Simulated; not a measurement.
# Ga3As2N: from a guess to a relaxed structure, part 3 of 3

Where does this trial cell of Ga3As2N go when cell and atoms are let free?

DFT PBE, scalar-relativistic, plane waves, PAW.

## 4. Relaxation on the finer mesh

The end of the coarse run is made exact in the group found at a tolerance of 0.06 Å and reduced to its primitive cell.

File input.yaml:

```yaml
crystal:
  lattice:
    - [3.4016438512, 0.0, 0.0]
    - [-1.7008219256, 2.9459099898, 0.0]
    - [0.0, 0.0, 9.6932439837]
  atoms:
    - { symbol: Ga, position: [0.0, 0.0, 0.5] }
    - { symbol: Ga, position: [0.3333333333, 0.6666666667, 0.1211392928] }
    - { symbol: Ga, position: [0.6666666667, 0.3333333333, 0.8788607072] }
    - { symbol: As, position: [0.3333333333, 0.6666666667, 0.6785347671] }
    - { symbol: As, position: [0.6666666667, 0.3333333333, 0.3214652329] }
    - { symbol: "N", position: [0.0, 0.0, 0.0] }
basis:
  ecutwfc: 420
kpoints:
  mp_grid: { grid: [12, 12, 4] }
hamiltonian:
  xc: pbe
scf:
  occupations: { method: gaussian, width: 0.1 }
output:
  forces: true
  stress: true
  eigenvalues: true
relax:
  adjacent_minimum: "off"
  f_tol: 0.01
  max_steps: 80
  cell: { stress_tol: 0.05 }
```

The run is started by

```console
> dft run input.yaml --threads 1 --pin off --max-ram 2560MiB --backend cpu --events-out ev --progress --plain --runs-dir out
```

The program printed:

```text
Warning: RAYON_NUM_THREADS=1 ignored (pool sized by the plan → 1); use --threads N
Engine: dft, aarch64-unknown-linux-gnu
Pseudopotentials: kind: paw
Pseudopotential: Ga, paw, valence charge 13, recommended cutoff 420 eV (normal), Ga.paw
Pseudopotential: As, paw, valence charge 15, recommended cutoff 420 eV (normal), As.paw
Pseudopotential: N, paw, valence charge 5, recommended cutoff 420 eV (normal), N.paw
Functional definition: PBE
  parameter kappa = 0.804
  parameter beta = 0.06672455060314922
  exchange = pbe_x(kappa = kappa, mu = beta*pi^2/3)
  correlation = pbe_c(beta = beta)
Crystal: 6 atoms, lattice volume = 97.135 Å³
Basis set: ecut = 420 eV, 1893 PW (Γ), exchange–correlation on 48×48×144 points (8 copies of the dense FFT grid, shifted against one another)
Bands: 45, of which v1, the nominal top of the filled ones, is band 37 counted from 1 (36 counted from 0)
Symmetry: 12 space group operations
Space group: P-3m1 (ITA 164), of the structure as read, at distance tolerance 4.6e-5 Å
k-points: 69 of 576
Non-local potential: Ga, projectors of the file, l = 0: 2, l = 1: 2, l = 2: 3, l = 3: 1
Non-local potential: As, projectors of the file, l = 0: 2, l = 1: 2, l = 2: 3, l = 3: 1
Non-local potential: N, projectors of the file, l = 0: 2, l = 1: 2, l = 2: 1
PAW form: soft (Blöchl's): semilocal exchange-correlation on the pseudo side does not see the compensation charge
PAW one-centre angular grid: Ga, 590 points (default); XC on 64 Gauss nodes
PAW one-centre angular grid: As, 590 points (default); XC on 64 Gauss nodes
PAW one-centre angular grid: N, 110 points (default); XC on 64 Gauss nodes
Initial density: superposition of atomic densities (neutral atoms: chi_scale 0, normalization atom), corrected by the library's trained network
Initial wavefunctions: pseudopotential atomic-orbital guess
Functional: x = pbe(κ = 0.804, μ = 0.2195149727645171), c = pbe(β = 0.06672455060314922)
SCF iter   1: F=—  HF=-21444.064323 eV  |F-HF|=—  |Δ(HF+E_count)|=         —  Δρ=3.27e-3  dr2=2.88e-2  ethr=1.77e-3  ⟨swp⟩=5.4  Hψ=12074  notcnv=0  defer=10
preconditioner: auto → Kerker (q_TF=auto, 2.607 Å⁻¹)  [metal: Δε(μ)=0.018 eV  Ē_g=14.632 eV  σ=0.100 eV  W_gap=0.10  n_scr=38 (ndim 8)  ℏωp=27.7 eV  f_vac=0.000  D(μ)=2.08/eV (n_scr^D=6)]
SCF iter   2: F=—  HF=-21444.062292 eV  |F-HF|=—  |Δ(HF+E_count)|=   2.03e-3  Δρ=1.87e-3  dr2=1.30e-2  ethr=3.89e-5  ⟨swp⟩=1.0  Hψ=3657  notcnv=0  defer=15
SCF iter   3: F=—  HF=-21444.061402 eV  |F-HF|=—  |Δ(HF+E_count)|=   8.90e-4  Δρ=6.21e-4  dr2=2.04e-3  ethr=1.75e-5  ⟨swp⟩=2.2  Hψ=5121  notcnv=0  defer=15
SCF iter   4: F=—  HF=-21444.060857 eV  |F-HF|=—  |Δ(HF+E_count)|=   5.45e-4  Δρ=3.62e-4  dr2=7.95e-4  ethr=2.76e-6  ⟨swp⟩=2.0  Hψ=5081  notcnv=0  defer=15
SCF iter   5: F=—  HF=-21444.060797 eV  |F-HF|=—  |Δ(HF+E_count)|=   6.02e-5  Δρ=1.62e-4  dr2=4.66e-5  ethr=1.07e-6  ⟨swp⟩=2.2  Hψ=5051  notcnv=0  defer=15
SCF iter   6: F=—  HF=-21444.060767 eV  |F-HF|=—  |Δ(HF+E_count)|=   2.92e-5  Δρ=9.84e-5  dr2=3.49e-5  ethr=6.30e-8  ⟨swp⟩=2.0  Hψ=5447  notcnv=0  defer=15
SCF iter   7: F=—  HF=-21444.060763 eV  |F-HF|=—  |Δ(HF+E_count)|=   4.66e-6  Δρ=2.45e-5  dr2=2.05e-6  ethr=4.71e-8  ⟨swp⟩=2.1  Hψ=5008  notcnv=0  defer=15
SCF iter   8: F=—  HF=-21444.060762 eV  |F-HF|=—  |Δ(HF+E_count)|=   1.09e-6  Δρ=1.01e-5  dr2=1.21e-7  ethr=2.78e-9  ⟨swp⟩=2.0  Hψ=5454  notcnv=0  defer=15
SCF iter   9: F=-21444.060762 eV  HF=-21444.060762 eV  |F-HF|=7.34e-8  |Δ(HF+E_count)|=   3.74e-8  Δρ=5.56e-6  dr2=2.90e-8  ethr=1.35e-10  ⟨swp⟩=8.2  Hψ=13165  notcnv=0
SCF 1 converged in 9 iterations: F = -21444.060762 eV  dr2 = 2.90e-8
relax step   1: F+E_penalty+E_count = -21444.06076159 eV  Δ(F+E_penalty+E_count) = +0.000e0 eV  max|allowed force component| = 8.572e-2 eV/Å  Δτ_max = 0.0000 Å  P = +0.142 GPa  Ω = 97.135 Å³  (9 SCF iters, dr2 threshold 1.00e-7 eV, accepted)
Crystal: 6 atoms, lattice volume = 97.648 Å³
Basis set: ecut = 420 eV, 1885 PW (Γ), exchange–correlation on 48×48×144 points (8 copies of the dense FFT grid, shifted against one another)
Initial density: handed on by an earlier stage of this run
Initial wavefunctions: those handed on with the density
iter 1 solved again at ethr=1.07e-5 eV; its pass at ethr=3.10e-3 eV (dr2=7.92e-3 eV) is discarded
SCF iter   1: F=—  HF=-21444.075537 eV  |F-HF|=—  |Δ(HF+E_count)|=         —  Δρ=2.98e-3  dr2=7.87e-3  ethr=1.07e-5  ⟨swp⟩=2.0  Hψ=17218  notcnv=0
preconditioner: auto → Kerker (q_TF=auto, 2.605 Å⁻¹)  [metal: Δε(μ)=0.019 eV  Ē_g=14.608 eV  σ=0.100 eV  W_gap=0.11  n_scr=36 (ndim 8)  ℏωp=27.6 eV  f_vac=0.000  D(μ)=1.72/eV (n_scr^D=4)]
SCF iter   2: F=—  HF=-21444.074683 eV  |F-HF|=—  |Δ(HF+E_count)|=   8.54e-4  Δρ=1.74e-3  dr2=3.86e-3  ethr=1.06e-5  ⟨swp⟩=1.0  Hψ=3105  notcnv=0
SCF iter   3: F=—  HF=-21444.074179 eV  |F-HF|=—  |Δ(HF+E_count)|=   5.04e-4  Δρ=3.97e-4  dr2=4.58e-4  ethr=5.21e-6  ⟨swp⟩=2.0  Hψ=4033  notcnv=0
SCF iter   4: F=—  HF=-21444.074146 eV  |F-HF|=—  |Δ(HF+E_count)|=   3.29e-5  Δρ=2.30e-4  dr2=1.52e-4  ethr=6.19e-7  ⟨swp⟩=2.0  Hψ=4250  notcnv=0
SCF iter   5: F=—  HF=-21444.074130 eV  |F-HF|=—  |Δ(HF+E_count)|=   1.65e-5  Δρ=1.14e-4  dr2=1.96e-5  ethr=2.05e-7  ⟨swp⟩=2.0  Hψ=4725  notcnv=0
SCF iter   6: F=—  HF=-21444.074127 eV  |F-HF|=—  |Δ(HF+E_count)|=   2.60e-6  Δρ=4.34e-5  dr2=5.37e-6  ethr=2.65e-8  ⟨swp⟩=2.0  Hψ=4950  notcnv=0
SCF iter   7: F=—  HF=-21444.074127 eV  |F-HF|=—  |Δ(HF+E_count)|=   6.60e-7  Δρ=1.96e-5  dr2=8.37e-7  ethr=7.26e-9  ⟨swp⟩=2.9  Hψ=5645  notcnv=0
SCF iter   8: F=-21444.074126 eV  HF=-21444.074126 eV  |F-HF|=1.47e-7  |Δ(HF+E_count)|=   9.36e-8  Δρ=8.32e-6  dr2=1.10e-7  ethr=8.11e-10  ⟨swp⟩=6.0  Hψ=12834  notcnv=0
SCF 2 converged in 8 iterations: F = -21444.074126 eV  dr2 = 1.10e-7
relax step   2: F+E_penalty+E_count = -21444.07412634 eV  Δ(F+E_penalty+E_count) = -1.336e-2 eV  max|allowed force component| = 1.863e-1 eV/Å  Δτ_max = 0.0019 Å  P = -0.300 GPa  Ω = 97.648 Å³  energy of the carried Pulay correction = -4.170e-4 eV  (8 SCF iters, dr2 threshold 6.00e-7 eV, accepted)
Crystal: 6 atoms, lattice volume = 96.938 Å³
Basis set: ecut = 420 eV, 1879 PW (Γ), exchange–correlation on 48×48×144 points (8 copies of the dense FFT grid, shifted against one another)
iter 1 solved again at ethr=7.31e-6 eV; its pass at ethr=3.10e-3 eV (dr2=5.41e-3 eV) is discarded
SCF iter   1: F=—  HF=-21444.083549 eV  |F-HF|=—  |Δ(HF+E_count)|=         —  Δρ=2.05e-3  dr2=5.22e-3  ethr=7.31e-6  ⟨swp⟩=2.0  Hψ=14385  notcnv=0
preconditioner: auto → Kerker (q_TF=auto, 2.608 Å⁻¹)  [metal: Δε(μ)=0.047 eV  Ē_g=14.651 eV  σ=0.100 eV  W_gap=0.25  n_scr=36 (ndim 8)  ℏωp=27.7 eV  f_vac=0.000  D(μ)=1.59/eV (n_scr^D=4)]
SCF iter   2: F=—  HF=-21444.083034 eV  |F-HF|=—  |Δ(HF+E_count)|=   5.15e-4  Δρ=1.11e-3  dr2=2.66e-3  ethr=7.06e-6  ⟨swp⟩=1.0  Hψ=3105  notcnv=0
SCF iter   3: F=—  HF=-21444.082762 eV  |F-HF|=—  |Δ(HF+E_count)|=   2.72e-4  Δρ=3.11e-4  dr2=3.98e-4  ethr=3.59e-6  ⟨swp⟩=2.0  Hψ=3988  notcnv=0
SCF iter   4: F=—  HF=-21444.082707 eV  |F-HF|=—  |Δ(HF+E_count)|=   5.49e-5  Δρ=1.73e-4  dr2=1.03e-4  ethr=5.37e-7  ⟨swp⟩=2.0  Hψ=4274  notcnv=0
SCF iter   5: F=—  HF=-21444.082682 eV  |F-HF|=—  |Δ(HF+E_count)|=   2.50e-5  Δρ=5.30e-5  dr2=1.09e-5  ethr=1.39e-7  ⟨swp⟩=2.0  Hψ=4222  notcnv=0
SCF iter   6: F=—  HF=-21444.082682 eV  |F-HF|=—  |Δ(HF+E_count)|=   3.18e-7  Δρ=2.87e-5  dr2=8.37e-7  ethr=1.48e-8  ⟨swp⟩=2.0  Hψ=4857  notcnv=0
SCF iter   7: F=-21444.082681 eV  HF=-21444.082682 eV  |F-HF|=6.68e-7  |Δ(HF+E_count)|=   2.52e-7  Δρ=1.88e-5  dr2=3.87e-7  ethr=8.11e-10  ⟨swp⟩=6.8  Hψ=13808  notcnv=0
SCF 3 converged in 7 iterations: F = -21444.082681 eV  dr2 = 3.87e-7
relax step   3: F+E_penalty+E_count = -21444.08268130 eV  Δ(F+E_penalty+E_count) = -8.555e-3 eV  max|allowed force component| = 3.304e-2 eV/Å  Δτ_max = 0.0161 Å  P = +0.189 GPa  Ω = 96.938 Å³  energy of the carried Pulay correction = +1.607e-4 eV  (7 SCF iters, dr2 threshold 6.00e-7 eV, accepted)
Crystal: 6 atoms, lattice volume = 97.104 Å³
iter 1 solved again at ethr=1.36e-7 eV; its pass at ethr=3.10e-3 eV (dr2=1.01e-4 eV) is discarded
SCF iter   1: F=—  HF=-21444.082795 eV  |F-HF|=—  |Δ(HF+E_count)|=         —  Δρ=1.79e-4  dr2=9.74e-5  ethr=1.36e-7  ⟨swp⟩=2.0  Hψ=13455  notcnv=0
preconditioner: auto → Kerker (q_TF=auto, 2.607 Å⁻¹)  [metal: Δε(μ)=0.053 eV  Ē_g=14.644 eV  σ=0.100 eV  W_gap=0.28  n_scr=36 (ndim 8)  ℏωp=27.7 eV  f_vac=0.000  D(μ)=1.63/eV (n_scr^D=4)]
SCF iter   2: F=—  HF=-21444.082783 eV  |F-HF|=—  |Δ(HF+E_count)|=   1.13e-5  Δρ=1.12e-4  dr2=6.01e-5  ethr=1.32e-7  ⟨swp⟩=1.0  Hψ=3105  notcnv=0
SCF iter   3: F=—  HF=-21444.082777 eV  |F-HF|=—  |Δ(HF+E_count)|=   6.13e-6  Δρ=2.90e-5  dr2=4.12e-6  ethr=8.12e-8  ⟨swp⟩=1.8  Hψ=3286  notcnv=0
SCF iter   4: F=—  HF=-21444.082777 eV  |F-HF|=—  |Δ(HF+E_count)|=   5.95e-7  Δρ=2.65e-5  dr2=1.74e-6  ethr=5.57e-9  ⟨swp⟩=2.1  Hψ=4488  notcnv=0
iter 5 did not close the SCF: its close was put off for the readings that it lacked (scf_convergence_deferred on its scf_iter line)
SCF iter   5: F=-21444.082776 eV  HF=-21444.082776 eV  |F-HF|=7.75e-8  |Δ(HF+E_count)|=   2.34e-7  Δρ=7.67e-6  dr2=1.13e-7  ethr=2.35e-9  ⟨swp⟩=2.0  Hψ=4095  notcnv=0
SCF iter   6: F=-21444.082776 eV  HF=-21444.082776 eV  |F-HF|=3.46e-8  |Δ(HF+E_count)|=   4.68e-9  Δρ=3.15e-6  dr2=3.62e-8  ethr=1.52e-10  ⟨swp⟩=2.5  Hψ=11545  notcnv=0
SCF 4 converged in 6 iterations: F = -21444.082776 eV  dr2 = 3.62e-8
relax step   4: F+E_penalty+E_count = -21444.08277642 eV  Δ(F+E_penalty+E_count) = -9.512e-5 eV  max|allowed force component| = 7.826e-3 eV/Å  Δτ_max = 0.0034 Å  P = +0.014 GPa  Ω = 97.104 Å³  energy of the carried Pulay correction = +2.581e-5 eV  (6 SCF iters, dr2 threshold 1.16e-7 eV, accepted)
Basis set: ecut = 420 eV, 1879 PW (Γ), exchange–correlation on 48×48×128 points (8 copies of the dense FFT grid, shifted against one another)
Initial wavefunctions: pseudopotential atomic-orbital guess (no wavefunctions were taken with the density)
iter 1 solved again at ethr=2.18e-8 eV; its pass at ethr=3.10e-3 eV (dr2=1.61e-5 eV) is discarded
SCF iter   1: F=—  HF=-21444.082142 eV  |F-HF|=—  |Δ(HF+E_count)|=         —  Δρ=3.38e-4  dr2=2.54e-6  ethr=2.18e-8  ⟨swp⟩=2.5  Hψ=18505  notcnv=0
preconditioner: auto → Kerker (q_TF=auto, 2.607 Å⁻¹)  [metal: Δε(μ)=0.052 eV  Ē_g=14.644 eV  σ=0.100 eV  W_gap=0.28  n_scr=36 (ndim 8)  ℏωp=27.7 eV  f_vac=0.000  D(μ)=1.62/eV (n_scr^D=4)]
SCF iter   2: F=—  HF=-21444.082654 eV  |F-HF|=—  |Δ(HF+E_count)|=   5.12e-4  Δρ=1.72e-4  dr2=6.64e-7  ethr=3.43e-9  ⟨swp⟩=1.0  Hψ=3108  notcnv=0
SCF iter   3: F=—  HF=-21444.082844 eV  |F-HF|=—  |Δ(HF+E_count)|=   1.90e-4  Δρ=2.43e-6  dr2=5.57e-9  ethr=8.97e-10  ⟨swp⟩=2.0  Hψ=4121  notcnv=0
SCF iter   4: F=—  HF=-21444.082844 eV  |F-HF|=—  |Δ(HF+E_count)|=   1.48e-9  Δρ=1.09e-6  dr2=2.04e-9  ethr=7.53e-12  ⟨swp⟩=2.0  Hψ=4807  notcnv=0
SCF iter   5: F=—  HF=-21444.082844 eV  |F-HF|=—  |Δ(HF+E_count)|=  7.20e-10  Δρ=4.82e-7  dr2=9.11e-10  ethr=2.76e-12  ⟨swp⟩=2.0  Hψ=3911  notcnv=0
SCF iter   6: F=—  HF=-21444.082844 eV  |F-HF|=—  |Δ(HF+E_count)|=  1.20e-10  Δρ=1.58e-7  dr2=1.00e-10  ethr=1.23e-12  ⟨swp⟩=2.1  Hψ=3709  notcnv=0
SCF iter   7: F=-21444.082844 eV  HF=-21444.082844 eV  |F-HF|=3.27e-11  |Δ(HF+E_count)|=  3.64e-12  Δρ=9.17e-8  dr2=2.41e-11  ethr=1.00e-12  ⟨swp⟩=4.0  Hψ=10984  notcnv=0
SCF 5 converged in 7 iterations: F = -21444.082844 eV  dr2 = 2.41e-11
relax step   5: F+E_penalty+E_count = -21444.08284391 eV  Δ(F+E_penalty+E_count) = -6.748e-5 eV  max|allowed force component| = 8.140e-3 eV/Å  Δτ_max = 0.0000 Å  P = +0.015 GPa  Ω = 97.104 Å³  stress off target by 3.53e-2 GPa  SCF on the basis re-selected at this cell (its energy is not comparable with the rows above)  (7 SCF iters)
basis re-selected at this cell: Δ(F+E_penalty+E_count) = -6.748e-5 eV, ΔP = +0.000 GPa vs the last step (what re-selecting the basis moved, of the pressure what is left beyond the Pulay correction that the steps carried, after the strain that the cell walked since its last selection, with what the two solves' SCF thresholds leave and, on support functions, any second-order correction that the steps lacked; it is no measure of the basis error at this ecutwfc). The dense FFT grid was sized anew with the basis: this SCF ran on 24×24×64 points, the steps before it on 24×24×72, so part of this shift can come from that change (see relax.cell in the input reference). This SCF's stress stands 3.53e-2 GPa from its target on what of the cell is left free (relax.cell.stress_tol is 5.00e-2 GPa) and its largest allowed force component is 8.14e-3 eV/Å (relax.f_tol is 1.00e-2 eV/Å): within both
SCF converged after 7 iterations
Free energy (F): -21444.082844 eV
Harris-Foulkes:  -21444.082844 eV  (|F-HF|=3.27e-11)
Internal energy: -21444.074723 eV  (E = F + TS)
E sigma→0 (E₀):  -21444.078783 eV
Entropy (-TS):   -0.008121 eV (-1.353 meV/atom)
Fermi energy:    11.278125 eV
--- Per-component energies (eV) ---
  E_band       = -475.997165
  E_kinetic    = 677.396685
  E_local      = -8430.351321  (includes V_loc(G=0)·N_el)
  E_nonlocal   = -19.768609
  E_hartree    = 4246.740944
  E_xc         = -424.772706
  E_vxc        = -407.493342  (∫ρ·V_xc dr)
  E_paw        = -9763.949308  (= ΣΔE_a)
  E_vpaw       = -789.262354  (= ΣTr[D̂ρ^β])
  E_aug_tail   = -0.000254  (compensation charges beyond the density's cutoff)
  E_ewald      = -7729.370154
  E_smearing   = -0.008121  (= −TS)
  E_closure    = 0.000000  (closes the sum)
  Σ components = -21444.082844   (vs F -21444.082844, Δ=0.00e0)
--- Forces (eV/Å), atoms counted from 1 ---
  atom   1  Ga     0.00000000     0.00000000     0.00000000
  atom   2  Ga     0.00000000    -0.00000000     0.00813977
  atom   3  Ga     0.00000000     0.00000000    -0.00813977
  atom   4  As     0.00000000     0.00000000     0.00712615
  atom   5  As    -0.00000000    -0.00000000    -0.00712615
  atom   6  N      0.00000000    -0.00000000     0.00000000
  max |Σ_I F_I| component: 2.31e-17 eV/Å
--- Stress (GPa, compression-positive) ---
        0.035252      -0.000000      -0.000000
       -0.000000       0.035252      -0.000000
        0.000000      -0.000000      -0.027000
  P = ⅓ Tr σ = 0.0145 GPa (0.145 kbar)
--- Band table (eV; the first three rows and the last of 69) ---
  k-point 0: bands = ["-24.4308", "-24.4308", "-24.4308", "-24.4308", "-24.4086", "-24.4086", "-24.4079", "-24.4079", "-24.4010", "-24.4003", "-4.3460", "-3.9271", "-3.9271", "-3.9198", "-3.8917", "-3.8917", "-3.8442", "-3.8401", "-3.8401", "-3.7806", "-3.7806", "-3.7537", "-3.7537", "-3.7102", "-3.6820", "-3.6820", "-2.1848", "-1.3834", "3.6220", "4.3630", "9.0447", "9.0447", "9.3060", "9.5759", "12.5847", "12.5847", "12.7153", "12.7153", "13.9266", "15.2003", "16.6245", "16.6245", "16.7714", "16.7714", "16.8949"]
  k-point 1: bands = ["-24.4308", "-24.4308", "-24.4308", "-24.4308", "-24.4086", "-24.4086", "-24.4079", "-24.4079", "-24.4010", "-24.4003", "-4.3397", "-3.9272", "-3.9272", "-3.9206", "-3.8917", "-3.8917", "-3.8399", "-3.8399", "-3.8389", "-3.7807", "-3.7807", "-3.7538", "-3.7538", "-3.7125", "-3.6819", "-3.6819", "-2.2996", "-1.2128", "3.0120", "5.2401", "8.1773", "9.0448", "9.0448", "10.5184", "12.5629", "12.5629", "12.7447", "12.7447", "13.4721", "15.5751", "16.1896", "16.1896", "16.9818", "17.4466", "17.4466"]
  k-point 2: bands = ["-24.4308", "-24.4308", "-24.4308", "-24.4308", "-24.4086", "-24.4086", "-24.4079", "-24.4079", "-24.4010", "-24.4003", "-4.3334", "-3.9273", "-3.9273", "-3.9214", "-3.8917", "-3.8917", "-3.8397", "-3.8397", "-3.8330", "-3.7808", "-3.7808", "-3.7538", "-3.7538", "-3.7153", "-3.6819", "-3.6819", "-2.3892", "-1.0622", "2.6654", "6.1470", "7.2304", "9.0448", "9.0448", "11.0353", "12.5466", "12.5466", "12.7687", "12.7687", "13.0645", "15.8405", "16.0115", "16.0115", "17.0986", "17.9123", "18.0971"]
  k-point 68: bands = ["-24.4269", "-24.4266", "-24.4265", "-24.4265", "-24.4110", "-24.4105", "-24.4105", "-24.4099", "-24.3959", "-24.3959", "-4.4956", "-3.9446", "-3.9446", "-3.8766", "-3.8766", "-3.8748", "-3.8373", "-3.8022", "-3.8016", "-3.8016", "-3.7820", "-3.7820", "-3.6925", "-3.6925", "-3.6576", "-2.0224", "1.0997", "1.0997", "4.2815", "4.2815", "4.6375", "6.9071", "6.9071", "7.1171", "7.5346", "8.1024", "8.1024", "12.2952", "12.5401", "12.5401", "14.0517", "15.0658", "15.0658", "17.0235", "17.0235"]
--- Relaxed structure (4 steps of the walk, 4 accepted, 1 SCFs on fresh bases) ---
  F+E_penalty+E_count = -21444.08284391 eV   max|allowed force component| = 8.140e-3 eV/Å   (the final SCF, on the basis selected at the relaxed cell)
  cell:  # Å, volume = 97.1037 Å³
    - [3.437367714485472, 0.0, 3.8004839816311467e-34]
    - [-1.718683857242736, 2.9768477628928744, 1.0853606248911997e-33]
    - [1.0829769400135205e-33, 4.1965356425523916e-33, 9.489717021220017]
  atoms:
    - { symbol: Ga, position: [-8.116535770002666e-35, -9.35245744475973e-35, 0.5] }
    - { symbol: Ga, position: [0.3333333333333333, 0.6666666666666666, 0.12276881443074648] }
    - { symbol: Ga, position: [0.6666666666666665, 0.3333333333333333, 0.8772311855692536] }
    - { symbol: As, position: [0.3333333333333333, 0.6666666666666666, 0.6788836029386772] }
    - { symbol: As, position: [0.6666666666666665, 0.3333333333333333, 0.3211163970613229] }
    - { symbol: N, position: [-7.643108112281446e-36, -1.7252105966061636e-35, 1.4913509853649007e-20] }
```

Run time: 1.7 min. Hardware: 1 thread of Arm Neoverse V2, shared host; peak memory 0.53 GiB.

Step by step:

| step | E - E(step 1) (eV/cell) | largest force component (eV/Å) | pressure (GPa) | volume (Å³) |
| --- | --- | --- | --- | --- |
| 1 | 0.0000 | 0.0857 | 0.14 | 97.14 |
| 2 | -0.0134 | 0.1863 | -0.30 | 97.65 |
| 3 | -0.0219 | 0.0330 | 0.19 | 96.94 |
| 4 | -0.0220 | 0.0078 | 0.01 | 97.10 |
| 5 | -0.0221 | 0.0081 | 0.01 | 97.10 |

Step 1 is the start. Step 5 repeats the geometry before it on a plane-wave basis chosen anew for that cell, so its energy need not be comparable with the rows above.

|  | before | after | change |
| --- | --- | --- | --- |
| a (Å) | 3.402 | 3.437 | +1.1 % |
| b (Å) | 3.402 | 3.437 | +1.1 % |
| c (Å) | 9.693 | 9.490 | -2.1 % |
| volume (Å³/atom) | 16.19 | 16.18 | 0.0 % |
| shortest distance (Å) | 2.288 | 2.301 | +0.6 % |
| space group (0.01 Å) | P-3m1 | P-3m1 | same |

Forces and stress were held to the start's 12 operations: a distortion of lower symmetry was not tested.

## 5. What came out

What follows sums up all 3 parts. Changes of volume or cell count from the first structure of part 1.

```
                                                              quantity                                                                       value
                                symmetry at the end (tolerance 0.05 Å)                                                 space group P-3m1 (No. 164)
                                                     conventional cell  a = 3.437 Å, b = 3.437 Å, c = 9.490 Å, α = 90.00°, β = 90.00°, γ = 120.00°
                                                                volume                                                               16.18 Å³/atom
energy over the elements (uncorrected; H, N, O, F and Cl as molecules)                                                               +0.21 eV/atom
                                                       gap on the mesh                                                                none (metal)
```

In words: The space group P-3m1 (No. 164) is kept, and the volume per atom shrinks by 14.6 % from the first guess. The formation energy is positive, so the separate elements lie lower. No finished test with a distortion of lower symmetry is shown, so the end may be a saddle point.
